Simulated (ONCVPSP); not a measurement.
**An ONCV potential for P, from input to tests**

Task: generate the file, and judge it by its errors in other configurations, its logarithmic derivatives, its ghosts and its cutoff.

Program: ONCVPSP 4.0.1. Reference atom: PBE, scalar-relativistic, spherical and spin-unpolarised. All values are calculated.

### Step 1. The design

The settings as typed:

```json
{"element": "phosphorus (P, Z = 15)", "type": "optimised norm-conserving Vanderbilt (ONCV)", "frozen core": "[Ne]", "valence charge": "5", "reference configuration": "3s2 3p3", "partial waves": "3s: rc 1.35 bohr, ncon 4, nbas 8, qcut 5.8 1/bohr, 3 projectors, debl 1.2 Ha; 3p: rc 1.45 bohr, ncon 3, nbas 7, qcut 6.3 1/bohr, 2 projectors, debl 1.7 Ha; d scattering state at 0.3 Ha: rc 1.50 bohr, ncon 3, nbas 7, qcut 5.7 1/bohr, 3 projectors, debl 1.2 Ha", "local potential": "polynomial inside 0.90 bohr (lpopt 5, dvloc0 0 Ha)", "core correction": "Teter function, fcfact 4.5, rcfact 1.7"}
```

The outer shells as boxes (Hund's rule for the drawing; the calculation is spin-unpolarised):

```
[Ne] core
3s [↑↓]
3p [↑ ][↑ ][↑ ]
```

The nodes and maxima of the atom's own shells, from an earlier all-electron run, set the scale for the radii.

All-electron outer shells of the reference configuration (PBE, scalar-relativistic, ld1.x):

```tsv
shell	level (eV)	outermost node (bohr)	outermost maximum (bohr)
2s	-173.99	0.14	0.42
2p	-124.49	–	0.36
3s	-13.97	0.65	1.58
3p	-5.51	0.64	1.83
```

### Step 2. Generating the potential

File P.dat:

```
# ATOM AND REFERENCE CONFIGURATION
# atsym  z   nc   nv     iexc    psfile
  P 15.00    3    2        4      upf
#
#   n    l    f
    1    0    2.00
    2    0    2.00
    2    1    6.00
    3    0    2.00
    3    1    3.00
#
# PSEUDOPOTENTIAL AND OPTIMIZATION
# lmax
    2
#
#   l,   rc,      ep,       ncon, nbas, qcut
    0    1.35    0.00    4    8    5.80
    1    1.45    0.00    3    7    6.30
    2    1.50    0.30    3    7    5.70
#
# LOCAL POTENTIAL
# lloc, lpopt,  rc(5),   dvloc0
    4    5    0.90    0.00
#
# VANDERBILT-KLEINMAN-BYLANDER PROJECTORs
# l, nproj, debl
    0    3    1.20
    1    2    1.70
    2    3    1.20
#
# MODEL CORE CHARGE
# icmod, fcfact, rcfact
    3    4.50    1.70
#
# LOG DERIVATIVE ANALYSIS
# epsh1, epsh2, depsh
   -2.00    5.00    0.02
#
# OUTPUT GRID
# rlmax, drl
    6.00    0.01
#
# TEST CONFIGURATIONS
# ncnf
    4
# nvcnf
#   n    l    f
    2
    3    0    2.00
    3    1    2.00
#
    2
    3    0    2.00
    3    1    1.00
#
    2
    3    0    2.00
    3    1    0.00
#
    2
    3    0    2.00
    3    1    2.50
#
```

Launch:

```console
$ oncvpsp.x < P.dat > P.out
```

The output, P.out (without the consistency checks and plot data):

```text
ONCVPSP  (Optimized Norm-Conservinng Vanderbilt PSeudopotential)
scalar-relativistic version 4.0.1

#   n    l    f        energy (Ha)
    1    0    2.00    -7.6591891E+01
    2    0    2.00    -6.3940627E+00
    2    1    6.00    -4.5750485E+00
    3    0    2.00    -5.1336413E-01
    3    1    3.00    -2.0237180E-01

Reference configufation results
  iterations    26
  all-electron total energy (Ha)   -3.41902143D+02

Begin loop to  construct optimized pseudo wave functions
and semi-local pseudopoentials for all angular momenta

   Wellstate for l =  0  n =  4
     eigenvalue =   0.6866
     asymptotic potential =   1.1866
     half-point radius =  3.5379

   Wellstate for l =  0  n =  5
     eigenvalue =   1.8866
     asymptotic potential =   2.3866
     half-point radius =  3.8130

Calculating optimized projector #   1

 for l=   0

    Fraction of norm inside rc  0.229282
    Optimizing pswf for qcut=   5.82 a_B^-1,  ecut=  16.91 Ha
    Residual kinetic energy error=  1.55D-04 Ha

    Energy error per electron        Cutoff
         Ha          eV             Ha
         0.01000     0.27211        6.99
         0.00100     0.02721       10.31
         0.00010     0.00272       34.70
         0.00001     0.00027       94.95

Calculating optimized projector #   2

 for l=   0

    Fraction of norm inside rc  0.118712
    Optimizing pswf for qcut=   5.82 a_B^-1,  ecut=  16.91 Ha
    Residual kinetic energy error=  7.33D-04 Ha

    Energy error per electron        Cutoff
         Ha          eV             Ha
         0.01000     0.27211        9.99
         0.00100     0.02721       15.97
         0.00010     0.00272       69.09
         0.00001     0.00027      128.34

Calculating optimized projector #   3

 for l=   0

    Fraction of norm inside rc  0.084951
    Optimizing pswf for qcut=   5.82 a_B^-1,  ecut=  16.91 Ha
    Residual kinetic energy error=  2.65D-03 Ha

    Energy error per electron        Cutoff
         Ha          eV             Ha
         0.01000     0.27211       13.01
         0.00100     0.02721       19.87
         0.00010     0.00272       75.76
         0.00001     0.00027      167.08

   Wellstate for l =  1  n =  4
     eigenvalue =   1.4976
     asymptotic potential =   1.9976
     half-point radius =  2.8596

Calculating optimized projector #   1

 for l=   1

    Fraction of norm inside rc  0.172098
    Optimizing pswf for qcut=   6.30 a_B^-1,  ecut=  19.87 Ha
    Residual kinetic energy error=  8.59D-06 Ha

    Energy error per electron        Cutoff
         Ha          eV             Ha
         0.01000     0.27211        2.97
         0.00100     0.02721        4.73
         0.00010     0.00272       11.38
         0.00001     0.00027       16.56

Calculating optimized projector #   2

 for l=   1

    Fraction of norm inside rc  0.194395
    Optimizing pswf for qcut=   6.30 a_B^-1,  ecut=  19.87 Ha
    Residual kinetic energy error=  1.53D-03 Ha

    Energy error per electron        Cutoff
         Ha          eV             Ha
         0.01000     0.27211        5.32
         0.00100     0.02721       25.44
         0.00010     0.00272      104.50

   Wellstate for l =  2  n =  3
     eigenvalue =   0.3000
     asymptotic potential =   0.8000
     half-point radius =  4.0859

   Wellstate for l =  2  n =  4
     eigenvalue =   1.5000
     asymptotic potential =   2.0000
     half-point radius =  3.3453

   Wellstate for l =  2  n =  5
     eigenvalue =   2.7000
     asymptotic potential =   3.2000
     half-point radius =  3.5985

Calculating optimized projector #   1

 for l=   2

    Fraction of norm inside rc  0.143293
    Optimizing pswf for qcut=   5.69 a_B^-1,  ecut=  16.21 Ha
    Residual kinetic energy error=  9.01D-04 Ha

    Energy error per electron        Cutoff
         Ha          eV             Ha
         0.01000     0.27211       10.31
         0.00100     0.02721       16.07
         0.00010     0.00272       72.34
         0.00001     0.00027      115.58

Calculating optimized projector #   2

 for l=   2

    Fraction of norm inside rc  0.241283
    Optimizing pswf for qcut=   5.69 a_B^-1,  ecut=  16.21 Ha
    Residual kinetic energy error=  6.24D-03 Ha

    Energy error per electron        Cutoff
         Ha          eV             Ha
         0.01000     0.27211       15.12
         0.00100     0.02721       20.89
         0.00010     0.00272       56.40
         0.00001     0.00027      137.82

Calculating optimized projector #   3

 for l=   2

    Fraction of norm inside rc  0.143991
    Optimizing pswf for qcut=   5.69 a_B^-1,  ecut=  16.21 Ha
    Residual kinetic energy error=  1.58D-02 Ha

    Energy error per electron        Cutoff
         Ha          eV             Ha
         0.01000     0.27211       17.30
         0.00100     0.02721       23.62
         0.00010     0.00272       65.03
         0.00001     0.00027      125.91

Construct Vanderbilt / Kleinmman-Bylander projectors

B matrix Hermiticity error, ll=   0
   1   2    5.6767E-05
   1   3   -1.1037E-04
   2   3    4.5239E-05

  Orthonormal projector coefficients -1.0067E+02 -9.7851E+00  4.5675E+00

B matrix Hermiticity error, ll=   1
   1   2    8.0491E-05

  Orthonormal projector coefficients  5.7746E+00  1.8442E+00

B matrix Hermiticity error, ll=   2
   1   2    3.5022E-05
   1   3   -6.3373E-05
   2   3    5.4720E-05

  Orthonormal projector coefficients  9.5873E+01 -4.0605E+00 -2.9629E+00

Model core correction analysis
  based on d2Exc/dn_idn_j

d2excae - all-electron derivatives

   -3.600912D-02   -2.855045D-02
   -2.855124D-02   -2.687748D-02

d2excps - pseudofunction derivatives with no core correction

   -3.836225D-02   -2.993233D-02
   -2.993443D-02   -2.758791D-02

rms 2nd derivative error    1.570410E-03

rmatch, rhocmatch    1.0408    1.2049

Teter function model core charge with specified parameters

d2excps - pseudofunction derivatives with core correction

   -3.104822D-02   -2.578463D-02
   -2.578496D-02   -2.530000D-02

rms 2nd derivative error    3.255806E-03

Pseudoatom total energy   -6.495808

Diagnostic tests using Vanderbilt-Kleinman-Bylander pseudopotentials
  1 or more projectors used as specified by nproj input data

   l    rcore       rmatch      e in        delta e   norm test  slope test

   0   1.3542428   1.3953606  -0.5133641  -0.0000054   1.0000262   1.0000423
run_diag: lschvkbbe ERROR   2   1   0  60  6.86635857E-01  5.67972272E-01
   0   1.3542428   1.3953606   0.6866359  -0.1186636   0.0369799   0.0443061
run_diag: lschvkbbe ERROR   3   1   0  60  1.88663586E+00  1.64797227E+00
   0   1.3542428   1.3953606   1.8866359  -0.2386636   0.1388732   0.1721209

   1   1.4550312   1.4992091  -0.2023718  -0.0000138   0.9999615   1.0001194
   1   1.4550312   1.4992091   1.4976282   0.0003709   1.0000715   1.0000715

   2   1.5082044   1.5539967   0.3000000  -0.0002949   1.0000447   1.0000447
   2   1.5082044   1.5539967   1.5000000  -0.0001909   1.0000338   1.0000338
   2   1.5082044   1.5539967   2.7000000  -0.0000268   1.0001054   1.0001054

 Testing for bound ghosts
   n   l    E NL Schr. Eq   E Basis Diag.   E Cutoff

       0                       -6.936689    188.80  WARNING - GHOST(-)
   1   0       -0.513370       -0.491246    188.80

   2   1       -0.202386       -0.160572    103.89

 Testing for highly-localized positive-energy ghosts
       l    <radius>/rc     E Basis Diag.   E Cutoff

       2        0.756934      102.210172    150.44  WARNING - GHOST(+)

       2        0.578738      179.087195    150.44  WARNING - GHOST(+)

Test configuration 0

   n   l     f        eae           eps        diff
   1   0  2.0000  -76.59189075
   2   0  2.0000   -6.39406272
   2   1  6.0000   -4.57504848
   3   0  2.0000   -0.51336413   -0.51336951   -5.37D-06
   3   1  3.0000   -0.20237180   -0.20238557   -1.38D-05

    Total energies and differences
      AE_ref= -3.41902143D+02  AE_tst= -3.41902143D+02  dif=  0.00D+00
      PS_ref= -6.49580776D+00  PS_tst= -6.49580776D+00  dif=  1.87D-14
      PSP excitation error= -1.87D-14

Test configuration 1

   n   l     f        eae           eps        diff
   1   0  2.0000  -76.99054902
   2   0  2.0000   -6.78485345
   2   1  6.0000   -4.96658816
   3   0  2.0000   -0.85579034   -0.85600378   -2.13D-04
   3   1  2.0000   -0.52239719   -0.52247232   -7.51D-05

    Total energies and differences
      AE_ref= -3.41902143D+02  AE_tst= -3.41544589D+02  dif=  3.58D-01
      PS_ref= -6.49580776D+00  PS_tst= -6.13821806D+00  dif=  3.58D-01
      PSP excitation error= -3.60D-05

Test configuration 2

   n   l     f        eae           eps        diff
   1   0  2.0000  -77.48150135
   2   0  2.0000   -7.25895834
   2   1  6.0000   -5.44219278
   3   0  2.0000   -1.24787342   -1.24945623   -1.58D-03
   3   1  1.0000   -0.89209700   -0.89326408   -1.17D-03

    Total energies and differences
      AE_ref= -3.41902143D+02  AE_tst= -3.40840950D+02  dif=  1.06D+00
      PS_ref= -6.49580776D+00  PS_tst= -5.43407758D+00  dif=  1.06D+00
      PSP excitation error= -5.37D-04

Test configuration 3

   n   l     f        eae           eps        diff
   1   0  2.0000  -78.05541584
   2   0  2.0000   -7.80532563
   2   1  6.0000   -5.99094681
   3   0  2.0000   -1.67625132   -1.68264358   -6.39D-03

    Total energies and differences
      AE_ref= -3.41902143D+02  AE_tst= -3.39748055D+02  dif=  2.15D+00
      PS_ref= -6.49580776D+00  PS_tst= -4.33810910D+00  dif=  2.16D+00
      PSP excitation error= -3.61D-03

Test configuration 4

   n   l     f        eae           eps        diff
   1   0  2.0000  -76.77876559
   2   0  2.0000   -6.57800579
   2   1  6.0000   -4.75928111
   3   0  2.0000   -0.67726367   -0.67730849   -4.48D-05
   3   1  2.5000   -0.35518017   -0.35518096   -7.86D-07

    Total energies and differences
      AE_ref= -3.41902143D+02  AE_tst= -3.41763421D+02  dif=  1.39D-01
      PS_ref= -6.49580776D+00  PS_tst= -6.35707538D+00  dif=  1.39D-01
      PSP excitation error= -1.07D-05
```

Wall time 6.6 s (1 thread of Intel Xeon Platinum 8259CL at 2.50GHz, shared host).

All-electron and pseudo partial waves u(r) = r·R(r), from the program's wave files:

```
r (bohr)    3s AE   3s PS    3p AE   3p PS
   0.075   0.1761  0.0109  -0.0879  0.0029
   0.150  -0.0382  0.0248  -0.2075  0.0116
   0.225  -0.2456  0.0434  -0.2795  0.0261
   0.300  -0.3558  0.0671  -0.2959  0.0462
   0.375  -0.3706  0.0962  -0.2680  0.0717
   0.450  -0.3155  0.1318  -0.2097  0.1021
   0.525  -0.2162  0.1754  -0.1332  0.1371
   0.600  -0.0941  0.2265  -0.0476  0.1758
   0.675   0.0361  0.2838   0.0407  0.2178
   0.750   0.1643  0.3448   0.1273  0.2622
   0.825   0.2841  0.4072   0.2096  0.3082
   0.900   0.3920  0.4694   0.2857  0.3549
   0.975   0.4862  0.5299   0.3547  0.4011
   1.050   0.5663  0.5873   0.4164  0.4458
   1.125   0.6328  0.6406   0.4708  0.4879
   1.200   0.6863  0.6881   0.5182  0.5268
   1.275   0.7278  0.7279   0.5587  0.5620
   1.350   0.7581  0.7580   0.5925  0.5933
   1.425   0.7783  0.7782   0.6201  0.6201
   1.500   0.7896  0.7896   0.6418  0.6418
   1.575   0.7931  0.7931   0.6581  0.6581
   1.650   0.7900  0.7900   0.6696  0.6696
   1.725   0.7812  0.7812   0.6768  0.6768
   1.800   0.7678  0.7678   0.6801  0.6801
   1.875   0.7505  0.7505   0.6800  0.6800
   1.950   0.7302  0.7302   0.6770  0.6770
```

Densities times 4π (e/bohr³); a dash where the program caps the true core:

```
r (bohr)  pseudo valence  true core  model core
   0.075         0.04651          –       5.391
   0.225          0.1148          –       5.151
   0.375          0.2411          –       4.702
   0.525          0.4275          –       4.095
   0.675          0.6657          –         3.4
   0.825          0.9061      5.658       2.685
   0.975           1.099      1.933       2.013
   1.125           1.213     0.6596       1.428
   1.275           1.235     0.2271      0.9536
   1.425           1.165    0.07865      0.5964
   1.575           1.031    0.02741      0.3464
   1.725           0.872   0.009619      0.1849
   1.875          0.7151   0.003398     0.08911
```

### Step 3. The configuration tests of the same run

The tests as a table, with energies relative to 3s2 3p3.

```csv
valence configuration,charge,ΔE all-electron (eV),error AE − PS (meV)
3s2 3p2,+1,9.730,-1.0
3s2 3p1,+2,28.877,-15
3s2 3p0,+3,58.616,-98
3s2 3p2.5,+0.5,3.775,-0.3
```

### Step 4. Does it scatter like the atom?

Taken from the files of the generation run. The phase is arctan(r·R′/R) of the radial function R, unwrapped, with energies in Ha. A pole is an energy at which the radial function vanishes at the test radius. The pseudo phase is shifted by a multiple of π to meet the all-electron one at the reference energy. Levels narrower than the energy grid can be missing from the poles. The last column is the largest difference on the grid between −0.5 and +0.5 Ha.

| channel | radius (bohr) | reference (Ha) | poles AE | poles PS | window around the reference with phases within 0.05 rad (Ha) | largest difference near zero (rad) |
| --- | --- | --- | --- | --- | --- | --- |
| s | 1.37 | -0.51 | 4.25 | 4.25 | the whole range | 0.000 |
| p | 1.47 | -0.20 | 3.56 | 3.46 | below 4.6 | 0.000 |
| d | 1.53 | 0.30 | 3.01 | 3.01 | the whole range | 0.001 |

Phases (rad) along the scan:

```
E (Ha)    d AE    d PS    s AE    s PS
 -1.98   1.119   1.119   0.738   0.738
 -1.62   1.061   1.061   0.549   0.549
 -1.26   0.981   0.981   0.284   0.284
 -0.90   0.865   0.865  -0.056  -0.056
 -0.54   0.684   0.684  -0.411  -0.411
 -0.18   0.391   0.391  -0.710  -0.710
  0.18  -0.053  -0.053  -0.927  -0.927
  0.54  -0.544  -0.544  -1.081  -1.081
  0.90  -0.910  -0.910  -1.191  -1.191
  1.26  -1.139  -1.140  -1.273  -1.273
  1.62  -1.286  -1.286  -1.336  -1.336
  1.98  -1.387  -1.387  -1.386  -1.386
  2.34  -1.463  -1.463  -1.427  -1.427
  2.70  -1.524  -1.524  -1.462  -1.462
  3.06  -1.578  -1.578  -1.491  -1.491
  3.42  -1.629  -1.629  -1.518  -1.518
  3.78  -1.680  -1.680  -1.542  -1.542
  4.14  -1.739  -1.739  -1.564  -1.564
  4.50  -1.810  -1.810  -1.586  -1.586
  4.86  -1.910  -1.910  -1.606  -1.606
```

### Step 5. Convergence and ghost test

Read off the output, the cutoffs (Ha) at which the residual kinetic energy of the hardest occupied pseudo-wave falls to 1 and 0.1 mHa per electron: 10 Ha and 35 Ha.

The program's own ghost test: GHOST(-) flagged for s at -188.8 eV; GHOST(+) flagged for d at 2781.3 eV, d at 4873.2 eV.

Cutoff (Ha) at which the first wave of each channel reaches a given error (Ha per electron):

```
  error     s     p      d
1.0e-02   7.0   3.0   10.3
3.2e-03   8.6   3.7   13.1
1.0e-03  10.3   4.7   16.1
3.2e-04  11.9   9.1   28.7
1.0e-04  34.7  11.4   72.3
3.2e-05  84.5  13.3   84.7
1.0e-05  95.0  16.6  115.6
```

### Step 6. What came out

| quantity | value |
| --- | --- |
| cutoffs for 1 and 0.1 mHa per electron, occupied waves | 10 Ha and 35 Ha |
| bound ghosts | s at -188.76 eV |
| GHOST(+) flags | d at 2781 eV (1 near or above the test basis's cutoff) |
| largest test error (AE − PS) | -98 meV, for 3s2 3p0 |
| largest phase difference near zero energy, channels read | 0.001 rad |
| rms error of d²Exc/dn², without and with the model core | 1.57 and 3.26 mHa |

In words: A bound ghost (s) makes it unfit for use: electrons can fall into a state that the atom doesn't have. By total energies transferability is fair: the largest error is 98 meV on 58.6 eV, for 3s2 3p0. That test lies far up in energy; among those under 40 eV, nearer to bonding, the largest error is 15 meV. The potential is soft on the atom at that tolerance: the looser tolerance needs 10 Ha. The tighter tolerance needs 35 Ha, and converged work needs a cutoff nearer that. At the looser tolerance the 3s wave is the slowest; 3p needs 5 Ha. That counts occupied waves only; other projectors can need more. Near zero energy the phases of the channels with partial waves agree within 0.001 rad. The program also flags highly localised states, GHOST(+) (d). These are tests on the free atom; a crystal test is still owed.
